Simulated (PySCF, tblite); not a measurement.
# C7H10FGeN: geometry, infrared bands and NMR shifts

Aim: predict the infrared bands and NMR shifts of C7H10FGeN (`C=[CH][Ge]1(/[CH]=C\F)[CH2]C(=N)[CH2]1`).

Computed with tblite 0.8.0 and PySCF 2.14.0, with density-fitted response routines of our own, on a single molecule in the gas phase. Atoms count from 0, in the outputs and in this text.

## 1. The molecule as given

20 atoms, charge 0, multiplicity 1; geometry from: force field or distance geometry start.

Bonds of the start (Å): C0–C1 1.34, C1–Ge2 1.88, Ge2–C3 1.92, C3–C4 1.31, C4–F5 1.37, Ge2–C6 1.92, C6–C7 1.49, C7–N8 1.27, C7–C9 1.50, C9–Ge2 1.95, C0–H10 1.09, C0–H11 1.11, C1–H12 1.09, C3–H13 1.09, C4–H14 1.10, C6–H15 1.11, C6–H16 1.11, N8–H17 1.03, C9–H18 1.09, C9–H19 1.11.

## 2. Optimising the geometry with GFN2-xTB

What the job is given:

```
{"job": {"kind": "relax", "xc": "GFN2-xTB", "basis": "xTB"}, "charge": 0, "multiplicity": 1}
C      2.679300    -1.710000    -0.366700
C      2.196100    -0.470500    -0.486400
Ge     0.493400     0.106500     0.052300
C      0.423700     1.897900     0.735400
C     -0.246200     2.816400     0.081700
F     -0.903700     2.574800    -1.092600
C     -0.721200    -1.161300     0.825400
C     -1.873900    -0.549900     0.098400
N     -3.097600    -0.275300     0.303200
C     -0.995900    -0.374300    -1.106000
H      3.684200    -1.968800    -0.699300
H      2.037700    -2.506000     0.068400
H      2.883600     0.263000    -0.907800
H      0.934800     2.142100     1.671600
H     -0.254800     3.825600     0.509900
H     -0.575400    -2.221700     0.536700
H     -0.834200    -0.982700     1.917900
H     -3.616800    -0.448500     1.177900
H     -1.384000     0.416900    -1.751200
H     -0.834100    -1.363700    -1.571800
```

The run is started by

```console
$ OMP_NUM_THREADS=1 python probes_run.py task.json out
```

This one command runs all jobs of the session in turn.

Log:

```text
step      E/eV     max force
  0    -801.97915    4.661
  1    -802.47773    1.922
  2    -802.78510    2.215
  3    -803.04864    1.127
  4    -803.15155    0.826
  5    -803.21456    0.610
  6    -803.25294    0.633
  7    -803.28692    0.464
  8    -803.31152    0.342
  9    -803.32118    0.331
 10    -803.32958    0.338
 11    -803.34055    0.300
 12    -803.35112    0.227
 13    -803.35863    0.182
 14    -803.36283    0.137
 15    -803.36541    0.128
 16    -803.36748    0.125
 17    -803.36958    0.120
 18    -803.37189    0.137
 19    -803.37427    0.130
 20    -803.37690    0.166
 21    -803.37888    0.134
 22    -803.38028    0.113
 23    -803.38155    0.127
 24    -803.38298    0.097
 25    -803.38448    0.112
 26    -803.38585    0.091
 27    -803.38705    0.093
 28    -803.38827    0.106
 29    -803.38970    0.105
 30    -803.39122    0.108
 31    -803.39264    0.091
 32    -803.39404    0.086
 33    -803.39560    0.111
 34    -803.39718    0.124
 35    -803.39855    0.091
 36    -803.39967    0.074
 37    -803.40059    0.076
 38    -803.40132    0.086
 39    -803.40183    0.070
 40    -803.40217    0.043
 41    -803.40245    0.049
 42    -803.40278    0.052
 43    -803.40316    0.058
 44    -803.40360    0.052
 45    -803.40409    0.052
 46    -803.40465    0.070
 47    -803.40527    0.098
 48    -803.40597    0.100
 49    -803.40668    0.075
 50    -803.40737    0.066
 51    -803.40802    0.060
 52    -803.40868    0.077
 53    -803.40945    0.079
 54    -803.41037    0.070
 55    -803.41136    0.094
 56    -803.41229    0.087
 57    -803.41310    0.278
 58    -803.41452    0.120
 59    -803.41661    0.137
 60    -803.41776    0.182
 61    -803.41871    0.139
 62    -803.41935    0.072
 63    -803.42009    0.065
 64    -803.42097    0.071
 65    -803.42173    0.080
 66    -803.42225    0.060
 67    -803.42273    0.062
 68    -803.42295    0.147
 69    -803.42339    0.059
 70    -803.42357    0.028
 71    -803.42375    0.030
 72    -803.42385    0.036
 73    -803.42402    0.036
 74    -803.42416    0.024
 75    -803.42429    0.041
 76    -803.42439    0.040
 77    -803.42448    0.026
 78    -803.42453    0.016
 79    -803.42456    0.016
 80    -803.42459    0.017
 81    -803.42464    0.022
 82    -803.42472    0.028
 83    -803.42484    0.028
 84    -803.42502    0.036
 85    -803.42524    0.044
 86    -803.42548    0.038
 87    -803.42570    0.028
 88    -803.42589    0.034
 89    -803.42608    0.045
 90    -803.42636    0.050
 91    -803.42672    0.046
 92    -803.42716    0.050
 93    -803.42770    0.048
 94    -803.42830    0.096
 95    -803.42834    0.128
 96    -803.42905    0.046
 97    -803.42927    0.061
 98    -803.42954    0.032
 99    -803.42972    0.052
100    -803.42998    0.078
101    -803.43027    0.071
102    -803.43047    0.037
103    -803.43060    0.038
104    -803.43074    0.051
105    -803.43089    0.055
106    -803.43121    0.037
107    -803.43136    0.031
108    -803.43162    0.040
109    -803.43187    0.050
110    -803.43230    0.075
111    -803.43277    0.075
112    -803.43322    0.069
113    -803.43307    0.133
114    -803.43388    0.077
115    -803.43422    0.053
116    -803.43506    0.066
117    -803.43589    0.084
118    -803.43658    0.074
119    -803.43758    0.058
120    -803.43784    0.217
121    -803.43947    0.100
122    -803.44037    0.069
123    -803.43979    0.374
124    -803.44287    0.092
125    -803.44394    0.051
126    -803.44426    0.281
127    -803.44626    0.049
128    -803.44669    0.048
129    -803.44723    0.111
130    -803.44762    0.072
131    -803.44822    0.041
132    -803.44883    0.077
133    -803.44962    0.059
134    -803.45020    0.060
135    -803.45075    0.062
136    -803.45109    0.057
137    -803.45131    0.047
138    -803.45152    0.054
139    -803.45183    0.042
140    -803.45207    0.058
141    -803.45233    0.046
142    -803.45263    0.053
143    -803.45303    0.045
144    -803.45342    0.038
145    -803.45373    0.037
146    -803.45398    0.044
147    -803.45429    0.038
148    -803.45461    0.051
149    -803.45511    0.050
150    -803.45569    0.053
151    -803.45641    0.082
152    -803.45720    0.092
153    -803.45789    0.071
154    -803.45829    0.107
155    -803.45836    0.069
156    -803.45887    0.046
157    -803.45908    0.043
158    -803.45932    0.055
159    -803.45958    0.030
160    -803.45972    0.043
161    -803.45984    0.027
162    -803.45995    0.021
163    -803.46009    0.021
164    -803.46019    0.021
165    -803.46028    0.025
166    -803.46038    0.029
167    -803.46051    0.028
168    -803.46068    0.033
169    -803.46089    0.042
170    -803.46115    0.050
171    -803.46141    0.046
172    -803.46158    0.042
173    -803.46169    0.032
174    -803.46178    0.022
175    -803.46188    0.020
176    -803.46195    0.022
177    -803.46202    0.018
178    -803.46207    0.012
179    -803.46213    0.015
180    -803.46216    0.011
181    -803.46218    0.009
```

Relaxation path: (not every step is listed)

```csv
step,energy from step 0 (eV),largest force (eV/Å)
0,0.0000,4.6611
1,-0.4986,1.9223
2,-0.8060,2.2151
3,-1.0695,1.1272
4,-1.1724,0.8258
5,-1.2354,0.6102
6,-1.2738,0.6326
7,-1.3078,0.4637
8,-1.3324,0.3425
24,-1.4038,0.0971
40,-1.4230,0.0427
56,-1.4331,0.0875
72,-1.4447,0.0364
88,-1.4467,0.0343
104,-1.4516,0.0507
120,-1.4587,0.2170
136,-1.4719,0.0567
152,-1.4780,0.0920
168,-1.4815,0.0333
176,-1.4828,0.0220
177,-1.4829,0.0177
178,-1.4829,0.0122
179,-1.4830,0.0149
180,-1.4830,0.0114
181,-1.4830,0.0094
```

Distances of close pairs at the start and the end, largest changes first:

```csv
bond,before (Å),after (Å),change (Å)
C1–Ge2,1.877,1.977,+0.100
Ge2–C6,1.918,2.006,+0.088
Ge2–C9,1.947,2.011,+0.064
Ge2–C3,1.918,1.976,+0.058
C0–H11,1.111,1.079,-0.032
C6–H16,1.113,1.089,-0.024
C6–C7,1.494,1.515,+0.022
C6–H15,1.109,1.090,-0.019
```

The end geometry stands in the next job.

## 3. Infrared spectrum with GFN2-xTB

What the job is given:

```
{"job": {"kind": "ir", "xc": "GFN2-xTB", "basis": "xTB"}, "charge": 0, "multiplicity": 1}
C      2.585414    -1.521446    -0.556559
C      2.104320    -0.291995    -0.523832
Ge     0.268520     0.149399     0.062823
C      0.159409     1.996978     0.756078
C      0.547804     2.985893    -0.021343
F      1.029438     2.709203    -1.251484
C     -0.819317    -1.152159     1.133884
C     -1.953791    -0.917318     0.156929
N     -3.193149    -1.026348     0.309641
C     -1.314417    -0.344512    -1.075809
H      3.588159    -1.739706    -0.891925
H      1.997905    -2.371335    -0.244920
H      2.711795     0.541997    -0.841648
H     -0.229586     2.221445     1.734399
H      0.543197     4.049192     0.178650
H     -0.453480    -2.175037     1.045607
H     -1.089850    -0.980440     2.174409
H     -3.486374    -1.380326     1.219221
H     -1.931419     0.391476    -1.581952
H     -1.069728    -1.134284    -1.785207
```

Log:

```text
mode    cm-1     km/mol
  1     -10.3      0.54
  2      27.4      1.16
  3      44.2      1.82
  4      79.8      0.06
  5     106.7      0.63
  6     109.8      2.78
  7     130.3      2.86
  8     153.8      4.83
  9     290.7     13.58
 10     337.1      3.10
 11     356.5     32.36
 12     399.8      8.86
 13     433.1      3.26
 14     479.4     25.92
 15     485.6     26.13
 16     533.7     37.28
 17     568.0     31.94
 18     576.3     17.79
 19     669.8      5.43
 20     685.2     32.19
 21     735.5     90.91
 22     756.1     58.89
 23     828.9     51.35
 24     856.8      0.29
 25     866.4      4.43
 26     907.8     11.86
 27     980.3     46.83
 28     982.0      9.61
 29     986.8     70.51
 30    1012.4     25.30
 31    1044.8     50.26
 32    1064.4      5.81
 33    1101.1     12.80
 34    1117.2      3.67
 35    1140.2     20.69
 36    1225.6     19.82
 37    1245.5     13.78
 38    1271.2    135.07
 39    1396.2      1.69
 40    1406.4     11.41
 41    1416.8      3.52
 42    1652.7      2.40
 43    1663.8    124.82
 44    1759.4    281.06
 45    2966.6     12.03
 46    2972.3     27.36
 47    2986.9     32.75
 48    3022.9     15.31
 49    3045.5     31.29
 50    3056.6     15.88
 51    3067.7     21.74
 52    3087.9     44.04
 53    3098.7     17.17
 54    3315.1     38.27
```

Which atoms move in the most intense modes:

| cm⁻¹ | km/mol | atoms |
| --- | --- | --- |
| 736 | 90.9 | H18 15 %, H19 14 %, H16 13 %, C6 12 % |
| 756 | 58.9 | H13 39 %, H14 27 %, C4 16 % |
| 829 | 51.4 | H17 59 %, H15 14 %, H19 11 % |
| 987 | 70.5 | H13 21 %, F5 19 %, C4 16 %, H10 12 % |
| 1045 | 50.3 | H17 34 %, C7 31 %, C9 11 %, C6 10 % |
| 1271 | 135.1 | H17 44 %, C7 34 %, N8 13 % |
| 1664 | 124.8 | C4 51 %, C3 45 % |
| 1759 | 281.1 | C7 63 %, N8 34 % |

## 4. NMR shieldings: PBE0/pcSseg-1

Same as in step 3 but for these lines:

```diff
@@ -1,2 +1,2 @@
-{"job": {"kind": "ir", "xc": "GFN2-xTB", "basis": "xTB"}, "charge": 0, "multiplicity": 1}
+{"job": {"kind": "nmr", "xc": "PBE0", "basis": "pcSseg-1"}, "charge": 0, "multiplicity": 1}
 C      2.585414    -1.521446    -0.556559
```

With the program's defaults for keys left out, this is: GIAO PBE0/pcSseg-1 NMR shielding, non-relativistic, gas phase.

Log:

```text
coarse grid: 78816 points
cycle   1  E = -2503.1105537160  dE =  6.400e-01  |g| = 1.091e+00  |ddm| = 4.298e+00
cycle   2  E = -2503.0057800129  dE =  1.048e-01  |g| = 1.297e+00  |ddm| = 1.698e+00
cycle   3  E = -2503.2519978819  dE = -2.462e-01  |g| = 1.926e-01  |ddm| = 1.129e+00
cycle   4  E = -2503.2582974619  dE = -6.300e-03  |g| = 9.733e-02  |ddm| = 2.157e-01
cycle   5  E = -2503.2601951649  dE = -1.898e-03  |g| = 1.870e-02  |ddm| = 8.420e-02
cycle   6  E = -2503.2602734203  dE = -7.826e-05  |g| = 5.362e-03  |ddm| = 1.757e-02
cycle   7  E = -2503.2602787115  dE = -5.291e-06  |g| = 1.965e-03  |ddm| = 5.556e-03
final grid: 167816 points
cycle   8  E = -2503.2602686602  dE =  1.248e-06  |g| = 3.027e-03  |ddm| = 4.489e-03
cycle   9  E = -2503.2602642468  dE =  4.413e-06  |g| = 5.177e-03  |ddm| = 6.404e-03
cycle  10  E = -2503.2602708573  dE = -6.610e-06  |g| = 4.330e-04  |ddm| = 4.126e-03
cycle  11  E = -2503.2602708921  dE = -3.481e-08  |g| = 5.881e-05  |ddm| = 3.902e-04
cycle  12  E = -2503.2602708928  dE = -6.867e-10  |g| = 1.574e-05  |ddm| = 5.695e-05
converged SCF energy = -2503.2602708928

GIAO shielding tensors (ppm)
atom      isotropic    diamagn.    paramagn.     s11        s22        s33       span
  0 C       47.649     254.700    -207.051    -76.327     53.542    165.734    242.061
  1 C       40.677     260.463    -219.787    -72.166     35.324    158.872    231.039
  2 Ge    1441.201    2754.182   -1312.981   1308.015   1357.382   1658.207    350.192
  3 C       74.385     262.540    -188.155    -37.010    103.731    156.434    193.443
  4 C       18.213     245.752    -227.539    -98.604     75.257     77.985    176.588
  5 F      259.563     479.132    -219.569    155.468    277.523    345.699    190.231
  6 C      149.402     256.357    -106.955    106.683    151.614    189.907     83.224
  7 C        7.175     256.479    -249.304   -102.796      4.171    120.149    222.945
  8 N      -72.145     315.991    -388.136   -363.012    -52.666    199.242    562.255
  9 C      141.199     253.115    -111.916    106.726    149.060    167.811     61.085
 10 H       25.166      27.746      -2.580     22.059     24.081     29.358      7.299
 11 H       25.552      32.731      -7.179     21.840     23.729     31.087      9.246
 12 H       24.801      31.695      -6.895     22.564     22.857     28.981      6.417
 13 H       26.164      32.242      -6.078     24.353     25.379     28.760      4.408
 14 H       24.275      27.272      -2.998     21.351     23.412     28.061      6.710
 15 H       28.638      32.243      -3.605     24.980     27.542     33.391      8.411
 16 H       29.694      33.234      -3.540     25.414     27.621     36.047     10.634
 17 H       21.555      31.627     -10.073     13.383     24.950     26.331     12.948
 18 H       28.949      31.752      -2.803     24.455     27.416     34.976     10.521
 19 H       28.713      31.206      -2.493     25.725     26.821     33.594      7.869
```

Wall time 64 s (1 thread of Arm Neoverse V2, shared host); peak memory 1.1 GiB.

The references, computed at this level on geometries of the same kind, shield at (ppm): 1H TMS 31.72, 13C TMS 186.9, 19F CFCl3 170.9, 15N NH3 267.7, 73Ge GeMe4 1331. Their shielding less the atom's gives the shift. The references are single molecules in the gas phase, so shifts against H2O, NH3, PH3, H3PO4 or CFCl3 are not on the usual liquid scales and can be off by tens of ppm.

```csv
atoms,environment,σ (ppm),δ (ppm)
C7,C=N carbon,7.2,179.8
C4,alkene CH,18.2,168.7
C1,alkene CH,40.7,146.2
C0,terminal =CH2 carbon,47.6,139.3
C3,alkene CH,74.4,112.5
C9,sp3 CH2 bonded to Ge,141.2,45.7
C6,sp3 CH2 bonded to Ge,149.4,37.5
H17,hydrogen on an imine nitrogen,21.55,10.16
H14,hydrogen on an alkene CH,24.27,7.44
H12,hydrogen on an alkene CH,24.80,6.92
H10,hydrogen on a terminal =CH2 carbon,25.17,6.55
H11,hydrogen on a terminal =CH2 carbon,25.55,6.17
H13,hydrogen on an alkene CH,26.16,5.55
H15,hydrogen on an sp3 CH2 bonded to Ge,28.64,3.08
H19,hydrogen on an sp3 CH2 bonded to Ge,28.71,3.00
H18,hydrogen on an sp3 CH2 bonded to Ge,28.95,2.77
H16,hydrogen on an sp3 CH2 bonded to Ge,29.69,2.02
Ge2,"germanium bonded to 4 C, in a 4-membered ring",1441,-110
F5,vinylic fluorine,259.6,-88.6
N8,imine nitrogen,-72.1,339.9
```

The run also stored atomic charges by several schemes (e):

```
atoms  Mulliken    IAO  Hirshfeld  ESP fit
   C0     -0.12  -0.28      -0.09    -0.28
   C1     -0.51  -0.37      -0.13    -0.51
  Ge2      0.98   0.88       0.40     1.01
   C3     -0.57  -0.45      -0.17    -0.69
   C4      0.29   0.16       0.05     0.16
   F5     -0.28  -0.28      -0.07    -0.19
   C6     -0.41  -0.56      -0.17    -0.84
   C7     -0.04   0.20       0.08     0.82
   N8     -0.33  -0.46      -0.26    -0.85
   C9     -0.37  -0.53      -0.16    -0.71
```

Mayer bond orders: C0–C1 1.95, C1–Ge2 0.87, Ge2–C3 0.84, C3–C4 1.84, C4–F5 0.94, Ge2–C6 0.92, C6–C7 0.95, C7–N8 2.10, C7–C9 0.96, C9–Ge2 0.95.

Ring of atoms Ge2, C6, C7, C9: NICS(0) 1.6, NICS(1) -1.9, NICS(1)zz 2.5 ppm (means of both faces).

## 5. What came out

| quantity | value |
| --- | --- |
| strongest single infrared mode (GFN2-xTB) | 1759 cm⁻¹, 281 km/mol |
| zero-point energy (GFN2-xTB) | 92.2 kcal/mol |
| 13C shifts against TMS (PBE0/pcSseg-1) | 179.8, 168.7, 146.2, 139.3, 112.5, 45.7, 37.5 ppm |
| 1H shifts against TMS (PBE0/pcSseg-1) | 10.16, 7.44, 6.92, 6.55, 6.17, 5.55, 3.08, 3.00, 2.77, 2.02 ppm |
| 73Ge shifts against GeMe4 (PBE0/pcSseg-1) | -110 ppm |
| 19F shifts against CFCl3 (PBE0/pcSseg-1) | -88.6 ppm |
| 15N shifts against NH3 (PBE0/pcSseg-1) | 339.9 ppm |

In words: Relaxing lowered the energy by 1.483 eV in 181 steps; the close pair that moved most is C1–Ge2, from 1.877 to 1.977 Å. The lowest mode is slightly imaginary (10i cm⁻¹), a soft motion within the noise of the Hessian, so the minimum is not strictly shown. The strongest single mode, at 1759 cm⁻¹, moves mainly C7 and N8. Unscaled tight-binding wavenumbers are off by several per cent, some by more. Its intensities can rank the bands wrongly. At PBE0/pcSseg-1: The widest tensor belongs to N8: span 562 ppm, with a paramagnetic part of -388 ppm. Spin-orbit coupling is left out, which matters for shieldings and couplings at and beside the heavy atoms.
